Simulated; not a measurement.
# ZrGa3Ag: what a guessed cell relaxes into, part 3 of 3

Where does this trial cell of ZrGa3Ag go when cell and atoms are let free?

DFT PBE, scalar-relativistic, plane waves, PAW. Earlier steps stand in the parts before.

## 6. Changed: basis.precision f64, eigensolver.kind davidson

Contents of input.yaml:

```yaml
crystal:
  lattice:
    - [4.82469145, 0.0, 0.0]
    - [0.0, 4.82469145, 0.0]
    - [0.0, 0.0, 4.82469145]
  atoms:
    - { symbol: Zr, position: [0.5, 0.5, 0.5] }
    - { symbol: Ga, position: [0.5, 0.0, 0.0] }
    - { symbol: Ga, position: [0.0, 0.5, 0.0] }
    - { symbol: Ga, position: [0.0, 0.0, 0.5] }
    - { symbol: Ag, position: [0.0, 0.0, 0.0] }
basis:
  ecutwfc: 420
  precision: f64
kpoints:
  mp_grid: { grid: [8, 8, 8] }
hamiltonian:
  xc: pbe
scf:
  occupations: { method: gaussian, width: 0.1 }
  eigensolver: { kind: davidson }
output:
  forces: true
  eigenvalues: true
  stress: true
relax:
  adjacent_minimum: "off"
  f_tol: 0.01
  max_steps: 80
  cell: { stress_tol: 0.05 }
```

Run with:

```console
> dft run input.yaml --threads 1 --pin off --max-ram 2560MiB --backend cpu --events-out ev --progress --plain --runs-dir out
```

The program printed, shortened:

```text
Warning: RAYON_NUM_THREADS=1 ignored (pool sized by the plan → 1); use --threads N
[...]
Pseudopotentials: kind: paw
Pseudopotential: Zr, paw, valence charge 12, recommended cutoff 420 eV (normal), Zr.paw
Pseudopotential: Ga, paw, valence charge 13, recommended cutoff 420 eV (normal), Ga.paw
Pseudopotential: Ag, paw, valence charge 19, recommended cutoff 420 eV (normal), Ag.paw
Functional definition: PBE
[...]
Crystal: 5 atoms, lattice volume = 112.307 Å³
[...]
    - [-1.2839532962581576e-34, 4.835506327913151, 8.024708101613482e-36]
    - [-1.2839532962581572e-34, 8.024708101613482e-36, 4.835506327913151]
  atoms:
    - { symbol: Zr, position: [0.5, 0.5, 0.5] }
    - { symbol: Ga, position: [0.5, -1.2994205482054947e-37, -2.598841095999437e-38] }
    - { symbol: Ga, position: [4.158145752413274e-37, 0.5, -1.8191887660863051e-37] }
    - { symbol: Ga, position: [8.316291502751093e-37, -3.898261641739284e-37, 0.5] }
    - { symbol: Ag, position: [-7.276755060176152e-37, -7.796523284035251e-38, 5.197682187642411e-38] }
```

Run time: 45 s. Hardware: 1 thread of Intel Xeon at 2.80GHz (Skylake/Cascade Lake), shared host; peak memory 0.52 GiB.

```
    run     ending  energy change  pressure (GPa)  gap (eV)  force (eV/Å)  cycles  time
 step 5  converged              0             0.0      0.00          0.00       -  39 s
variant  converged   0.0 meV/atom             0.0      0.00          0.00       -  45 s
```

The changed arithmetic precision and solver doesn't alter the result here (within 0.5 meV/atom).

## 7. Summary of results

This closing draws on all 3 parts. Changes of volume or cell count from the first structure of part 1.

```
                              quantity                                                                      value
symmetry at the end (tolerance 0.05 Å)                                                space group Pm-3m (No. 221)
                     conventional cell  a = 4.836 Å, b = 4.836 Å, c = 4.836 Å, α = 90.00°, β = 90.00°, γ = 90.00°
                                volume                                                              22.61 Å³/atom
              energy over the elements                                                              +0.53 eV/atom
                       gap on the mesh                                                               none (metal)
```

In words: The space group Pm-3m (No. 221) is kept, and the volume per atom grows by 27.1 % from the first guess. With a positive formation energy it can't be a ground state. No finished test with a distortion of lower symmetry is shown, so the end may be a saddle point. Other magnetic orders were not searched.
